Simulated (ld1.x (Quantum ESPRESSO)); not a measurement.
# Pseudopotential generation for iodine: RRKJ, PBE, part 2 of 2

Aim: build the potential from the settings below, then test how well it stands in for the atom: other configurations, scattering, ghost states and the plane-wave cutoff that it needs.

ld1.x (Quantum ESPRESSO) 7.5; PBE, scalar-relativistic. Step numbers count through all parts.

## (3) Testing the new file in other configurations

I.test.in

```
 &input
   title='I', zed=53., rel=1, dft='PBE', iswitch=2,
   config='[Kr] 4d10 5s2 5p5 5d-2'
 /
 &test
   file_pseudo='I.UPF', nconf=8,
   configts(1)='5s2 5p5',
   configts(2)='5s2 5p4',
   configts(3)='5s2 5p3',
   configts(4)='5s2 5p2',
   configts(5)='5s2 5p1',
   configts(6)='5s2 5p5.3',
   configts(7)='5s1 5p5',
   configts(8)='5s2 5p4.5'
 /
```

Launch:

```sh
$ ld1.x < I.test.in > I.test.out
```

I.test.out, the pseudopotential blocks, each with the warnings that came before it:

```text
     ---------------------- Testing the pseudopotential ----------------------

     I
     scalar relativistic calculation

     atomic number is 53.00   valence charge is  7.00
     dft =PBE   lsd =0 sic =0 latt =0  beta=0.20 tr2=1.0E-14
     mesh =1247 r(mesh) =  99.95380 xmin = -7.00 dx = 0.01250

     n l     nl             e AE (Ry)        e PS (Ry)    De AE-PS (Ry)
     1 0     5S   1( 2.00)       -1.27940       -1.27941        0.00001
     2 1     5P   1( 5.00)       -0.52079       -0.52079       -0.00000

     eps = 6.9E-15  iter = 16

     Etot =  -14232.800439 Ry,   -7116.400219 Ha, -193647.115053 eV
     Etotps =   -32.199298 Ry,     -16.099649 Ha,    -438.093767 eV

     Ekin =       6.541336 Ry,       3.270668 Ha,      88.999407 eV
     Encl =     -48.393836 Ry,     -24.196918 Ha,    -658.431681 eV
     Ehrt =      18.974519 Ry,       9.487259 Ha,     258.161480 eV
     Ecxc =     -14.466238 Ry,      -7.233119 Ha,    -196.823189 eV
     (Ecc =      -9.058928 Ry,      -4.529464 Ha,    -123.252998 eV)
     Epseu=       5.144921 Ry,       2.572461 Ha,      70.000217 eV

     ---------------------- End of pseudopotential test ----------------------

     ---------------------- Testing the pseudopotential ----------------------

     I
     scalar relativistic calculation

     atomic number is 53.00   valence charge is  7.00
     dft =PBE   lsd =0 sic =0 latt =0  beta=0.20 tr2=1.0E-14
     mesh =1247 r(mesh) =  99.95380 xmin = -7.00 dx = 0.01250

     n l     nl             e AE (Ry)        e PS (Ry)    De AE-PS (Ry)
     1 0     5S   1( 2.00)       -1.92933       -1.92811       -0.00122
     2 1     5P   1( 4.00)       -1.12812       -1.12735       -0.00077

     eps = 9.0E-15  iter = 11

     Etot =  -14231.982320 Ry,   -7115.991160 Ha, -193635.983973 eV
     Etotps =   -31.381332 Ry,     -15.690666 Ha,    -426.964773 eV
     dEtot_ae =       0.818119 Ry
     dEtot_ps =       0.817966 Ry,   Delta E=       0.000153 Ry

     Ekin =       6.167826 Ry,       3.083913 Ha,      83.917554 eV
     Encl =     -43.508323 Ry,     -21.754162 Ha,    -591.960897 eV
     Ehrt =      14.781554 Ry,       7.390777 Ha,     201.113285 eV
     Ecxc =     -13.892340 Ry,      -6.946170 Ha,    -189.014916 eV
     (Ecc =      -9.058928 Ry,      -4.529464 Ha,    -123.252998 eV)
     Epseu=       5.069951 Ry,       2.534976 Ha,      68.980201 eV

     ---------------------- End of pseudopotential test ----------------------

     ---------------------- Testing the pseudopotential ----------------------

     I
     scalar relativistic calculation

     atomic number is 53.00   valence charge is  7.00
     dft =PBE   lsd =0 sic =0 latt =0  beta=0.20 tr2=1.0E-14
     mesh =1247 r(mesh) =  99.95380 xmin = -7.00 dx = 0.01250

     n l     nl             e AE (Ry)        e PS (Ry)    De AE-PS (Ry)
     1 0     5S   1( 2.00)       -2.64620       -2.64399       -0.00221
     2 1     5P   1( 3.00)       -1.79929       -1.79834       -0.00096

     eps = 9.6E-15  iter = 19

     Etot =  -14230.523651 Ry,   -7115.261826 Ha, -193616.137782 eV
     Etotps =   -29.923256 Ry,     -14.961628 Ha,    -407.126640 eV
     dEtot_ae =       2.276787 Ry
     dEtot_ps =       2.276042 Ry,   Delta E=       0.000746 Ry

     Ekin =       5.582920 Ry,       2.791460 Ha,      75.959491 eV
     Encl =     -37.938912 Ry,     -18.969456 Ha,    -516.185192 eV
     Ehrt =      10.820936 Ry,       5.410468 Ha,     147.226331 eV
     Ecxc =     -13.239162 Ry,      -6.619581 Ha,    -180.127975 eV
     (Ecc =      -9.058928 Ry,      -4.529464 Ha,    -123.252998 eV)
     Epseu=       4.850962 Ry,       2.425481 Ha,      66.000706 eV

     ---------------------- End of pseudopotential test ----------------------

     ---------------------- Testing the pseudopotential ----------------------

     I
     scalar relativistic calculation

     atomic number is 53.00   valence charge is  7.00
     dft =PBE   lsd =0 sic =0 latt =0  beta=0.20 tr2=1.0E-14
     mesh =1247 r(mesh) =  99.95380 xmin = -7.00 dx = 0.01250

     n l     nl             e AE (Ry)        e PS (Ry)    De AE-PS (Ry)
     1 0     5S   1( 2.00)       -3.41498       -3.41369       -0.00129
     2 1     5P   1( 2.00)       -2.52054       -2.52228        0.00174

     eps = 9.6E-15  iter =  7

     Etot =  -14228.368071 Ry,   -7114.184035 Ha, -193586.809613 eV
     Etotps =   -27.767086 Ry,     -13.883543 Ha,    -377.790451 eV
     dEtot_ae =       4.432368 Ry
     dEtot_ps =       4.432212 Ry,   Delta E=       0.000156 Ry

     Ekin =       4.790929 Ry,       2.395464 Ha,      65.183905 eV
     Encl =     -31.749118 Ry,     -15.874559 Ha,    -431.968758 eV
     Ehrt =       7.290105 Ry,       3.645052 Ha,      99.186930 eV
     Ecxc =     -12.527764 Ry,      -6.263882 Ha,    -170.448917 eV
     (Ecc =      -9.058928 Ry,      -4.529464 Ha,    -123.252998 eV)
     Epseu=       4.428763 Ry,       2.214381 Ha,      60.256388 eV

     ---------------------- End of pseudopotential test ----------------------

     BEWARE! Errors in PS-KS equations
     Warning: n=1, l=0 expected 0 nodes, found 1
     Warning: n=2, l=1 expected 0 nodes, found 1
     ---------------------- Testing the pseudopotential ----------------------

     I
     scalar relativistic calculation

     atomic number is 53.00   valence charge is  7.00
     dft =PBE   lsd =0 sic =0 latt =0  beta=0.20 tr2=1.0E-14
     mesh =1247 r(mesh) =  99.95380 xmin = -7.00 dx = 0.01250

     n l     nl             e AE (Ry)        e PS (Ry)    De AE-PS (Ry)
     1 0     5S   1( 2.00)       -4.22587       -4.38128        0.15541  !
     2 1     5P   1( 1.00)       -3.28265       -3.30858        0.02592  !

     eps = 7.3E-30  iter = 97

     Etot =  -14225.470376 Ry,   -7112.735188 Ha, -193547.384469 eV
     Etotps =   -21.130065 Ry,     -10.565033 Ha,    -287.489185 eV
     dEtot_ae =       7.330063 Ry
     dEtot_ps =      11.069233 Ry,   Delta E=      -3.739170 Ry

     Ekin =     -12.071137 Ry,      -6.035569 Ha,    -164.236187 eV
     Encl =       0.000000 Ry,       0.000000 Ha,       0.000000 eV
     Ehrt =       0.000000 Ry,       0.000000 Ha,       0.000000 eV
     Ecxc =      -9.058928 Ry,      -4.529464 Ha,    -123.252998 eV
     (Ecc =      -9.058928 Ry,      -4.529464 Ha,    -123.252998 eV)

     ---------------------- End of pseudopotential test ----------------------

     ---------------------- Testing the pseudopotential ----------------------

     I
     scalar relativistic calculation

     atomic number is 53.00   valence charge is  7.00
     dft =PBE   lsd =0 sic =0 latt =0  beta=0.20 tr2=1.0E-14
     mesh =1247 r(mesh) =  99.95380 xmin = -7.00 dx = 0.01250

     n l     nl             e AE (Ry)        e PS (Ry)    De AE-PS (Ry)
     1 0     5S   1( 2.00)       -1.10122       -1.10150        0.00029
     2 1     5P   1( 5.30)       -0.35438       -0.35455        0.00017

     eps = 4.8E-16  iter = 16

     Etot =  -14232.931472 Ry,   -7116.465736 Ha, -193648.897846 eV
     Etotps =   -32.330390 Ry,     -16.165195 Ha,    -439.877359 eV
     dEtot_ae =      -0.131033 Ry
     dEtot_ps =      -0.131092 Ry,   Delta E=       0.000059 Ry

     Ekin =       6.610655 Ry,       3.305327 Ha,      89.942541 eV
     Encl =     -49.703092 Ry,     -24.851546 Ha,    -676.245023 eV
     Ehrt =      20.233143 Ry,      10.116572 Ha,     275.285940 eV
     Ecxc =     -14.617724 Ry,      -7.308862 Ha,    -198.884270 eV
     (Ecc =      -9.058928 Ry,      -4.529464 Ha,    -123.252998 eV)
     Epseu=       5.146629 Ry,       2.573314 Ha,      70.023453 eV

     ---------------------- End of pseudopotential test ----------------------

     ---------------------- Testing the pseudopotential ----------------------

     I
     scalar relativistic calculation

     atomic number is 53.00   valence charge is  7.00
     dft =PBE   lsd =0 sic =0 latt =0  beta=0.20 tr2=1.0E-14
     mesh =1247 r(mesh) =  99.95380 xmin = -7.00 dx = 0.01250

     n l     nl             e AE (Ry)        e PS (Ry)    De AE-PS (Ry)
     1 0     5S   1( 1.00)       -1.98438       -1.98188       -0.00249
     2 1     5P   1( 5.00)       -1.17158       -1.17001       -0.00157

     eps = 7.3E-15  iter =  9

     Etot =  -14231.175313 Ry,   -7115.587657 Ha, -193625.004094 eV
     Etotps =   -30.574931 Ry,     -15.287466 Ha,    -415.993135 eV
     dEtot_ae =       1.625126 Ry
     dEtot_ps =       1.624366 Ry,   Delta E=       0.000759 Ry

     Ekin =       6.515371 Ry,       3.257686 Ha,      88.646141 eV
     Encl =     -42.841629 Ry,     -21.420815 Ha,    -582.890061 eV
     Ehrt =      14.508383 Ry,       7.254192 Ha,     197.396613 eV
     Ecxc =     -13.773541 Ry,      -6.886771 Ha,    -187.398577 eV
     (Ecc =      -9.058928 Ry,      -4.529464 Ha,    -123.252998 eV)
     Epseu=       5.016484 Ry,       2.508242 Ha,      68.252748 eV

     ---------------------- End of pseudopotential test ----------------------

     ---------------------- Testing the pseudopotential ----------------------

     I
     scalar relativistic calculation

     atomic number is 53.00   valence charge is  7.00
     dft =PBE   lsd =0 sic =0 latt =0  beta=0.20 tr2=1.0E-14
     mesh =1247 r(mesh) =  99.95380 xmin = -7.00 dx = 0.01250

     n l     nl             e AE (Ry)        e PS (Ry)    De AE-PS (Ry)
     1 0     5S   1( 2.00)       -1.59469       -1.59412       -0.00057
     2 1     5P   1( 4.50)       -0.81530       -0.81493       -0.00037

     eps = 5.9E-15  iter = 12

     Etot =  -14232.467336 Ry,   -7116.233668 Ha, -193642.582957 eV
     Etotps =   -31.866195 Ry,     -15.933098 Ha,    -433.561672 eV
     dEtot_ae =       0.333103 Ry
     dEtot_ps =       0.333103 Ry,   Delta E=       0.000000 Ry

     Ekin =       6.381576 Ry,       3.190788 Ha,      86.825766 eV
     Encl =     -46.044238 Ry,     -23.022119 Ha,    -626.463769 eV
     Ehrt =      16.865207 Ry,       8.432603 Ha,     229.462829 eV
     Ecxc =     -14.191073 Ry,      -7.095536 Ha,    -193.079378 eV
     (Ecc =      -9.058928 Ry,      -4.529464 Ha,    -123.252998 eV)
     Epseu=       5.122332 Ry,       2.561166 Ha,      69.692881 eV

     ---------------------- End of pseudopotential test ----------------------
```

1 test gave no usable energy difference (5s2 5p1).

Excitation and ionisation energies from 5s2 5p5, with the error of the potential. The frozen-core shift comes from a second all-electron run, not shown, with the core orbitals held at their reference shape; it is that run's ΔE less the relaxed one.

```tsv
valence configuration	charge	ΔE all-electron (eV)	error AE − PS (meV)	frozen-core shift (meV)
5s2 5p4	+1	11.131	+2.1	+6.0
5s2 5p3	+2	30.977	+10	+33
5s2 5p2	+3	60.305	+2.1	+111
5s2 5p5.3	-0.3	-1.783	+0.8	-0.2
5s1 5p5	+1	22.111	+10	+23
5s2 5p4.5	+0.5	4.532	0.0	+1.6
```

## (4) Logarithmic derivatives

Taken from the files of the generation run. The phase is arctan(r·u′/u) with u = r·R, unwrapped, with energies in Ry. A pole is an energy at which the radial function vanishes at the test radius. The pseudo phase is shifted by a multiple of π to meet the all-electron one at the reference energy. Levels narrower than the energy grid can be missing from the poles. The last column is the largest difference on the grid between −1 and +1 Ry.

| channel | radius (bohr) | reference (Ry) | poles AE | poles PS | window around the reference with phases within 0.05 rad (Ry) | largest difference near zero (rad) |
| --- | --- | --- | --- | --- | --- | --- |
| s | 1.96 | -1.28 | 2.27 | 2.22 | the whole range | 0.001 |
| p | 1.96 | -0.52 | 4.30 | 1.74 | below 0.5 | 0.078 |
| d | 1.96 | 0.20 | none | 2.71 | -2.2 to 0.9 | 0.030 |

Phases (rad) along the scan:

```csv
E (Ry),p AE,p PS,s AE,s PS
-3.00,1.176,1.164,0.971,0.993
-2.52,1.118,1.105,0.777,0.788
-2.04,1.033,1.020,0.406,0.411
-1.56,0.900,0.889,-0.221,-0.220
-1.08,0.673,0.666,-0.796,-0.795
-0.60,0.264,0.264,-1.113,-1.112
-0.12,-0.325,-0.336,-1.283,-1.282
0.36,-0.812,-0.855,-1.385,-1.385
0.84,-1.092,-1.170,-1.453,-1.453
1.32,-1.252,-1.381,-1.502,-1.503
1.80,-1.351,-1.604,-1.540,-1.542
2.28,-1.419,-2.432,-1.571,-1.574
2.76,-1.469,-4.176,-1.598,-1.603
3.24,-1.508,-4.431,-1.623,-1.629
3.72,-1.539,-4.526,-1.646,-1.654
4.20,-1.566,-4.582,-1.668,-1.680
4.68,-1.589,-4.621,-1.691,-1.708
```

## (5) Cutoff and ghost test in a Bessel basis

A separate test, outside the generator: the pseudo-atom's Hamiltonian at the reference potential is diagonalised in spherical Bessel functions j_l(qr) that vanish at 20 bohr, with q² up to the cutoff.

All-electron valence levels (Ry): 5s -1.2794, 5p -0.5208. The lowest levels of each channel (Ry) by cutoff; the last column sums, over occupied levels, occupation times the distance from the level at 400 Ry. A positive value at high cutoff is not a bound level.

```csv
cutoff (Ry),s #1,s #2,p #1,d #1,f #1,Σ f·Δε (mRy)
8,-1.2390,-0.0554,-0.4890,0.0631,0.1154,239.9
15,-1.2653,-0.8636,-0.5056,0.0629,0.1154,104.4
25,-2.7485,-1.2654,-0.5078,0.0627,0.1154,93.2
40,-3.5051,-1.2770,-0.5186,0.0614,0.1154,16.3
45,-3.5430,-1.2781,-0.5203,0.0612,0.1154,5.3
55,-3.5767,-1.2793,-0.5207,0.0612,0.1154,1.0
60,-3.5798,-1.2794,-0.5207,0.0612,0.1154,0.8
80,-3.5815,-1.2794,-0.5208,0.0611,0.1154,0.2
400,-3.5816,-1.2795,-0.5208,0.0611,0.1154,0.0
```

The sum stays within 10 mRy from 45 Ry and within 1 mRy from 60 Ry. The sum leaves out empty levels, which can need more. Ghost test: ghost state, bound below the all-electron valence or empty levels of the same l: s at -48.7 eV.

## (6) Summary of results

This closing draws on all 2 parts.

| quantity | value |
| --- | --- |
| cutoffs for 10 and 1 mRy, occupied levels | 45 Ry and 60 Ry |
| bound ghosts | s at -48.73 eV |
| largest test error (AE − PS) | +10 meV, for 5s1 5p5 (1 test unsolved) |
| largest phase difference near zero energy, channels read | 0.078 rad |

What this shows: A bound ghost (s) makes it unfit for use: electrons can fall into a state that the atom doesn't have. By total energies transferability is good where solved: the largest error is 10 meV on 22.1 eV, for 5s1 5p5. Atomic tests can pass in spite of a ghost, since they solve only for the levels asked. Of the tests 1 gave no usable energy difference, which is a warning in itself. It counts as of middling hardness, with 45 Ry needed at the looser tolerance. Of the channels read, p scatters worst near zero energy, by up to 0.08 rad. All of this concerns the isolated atom, not yet a solid.

Cost: the run behind this took 3.1 s (wall time) on one thread of Arm Neoverse N1. The machine was shared with other jobs, which can slow a run.
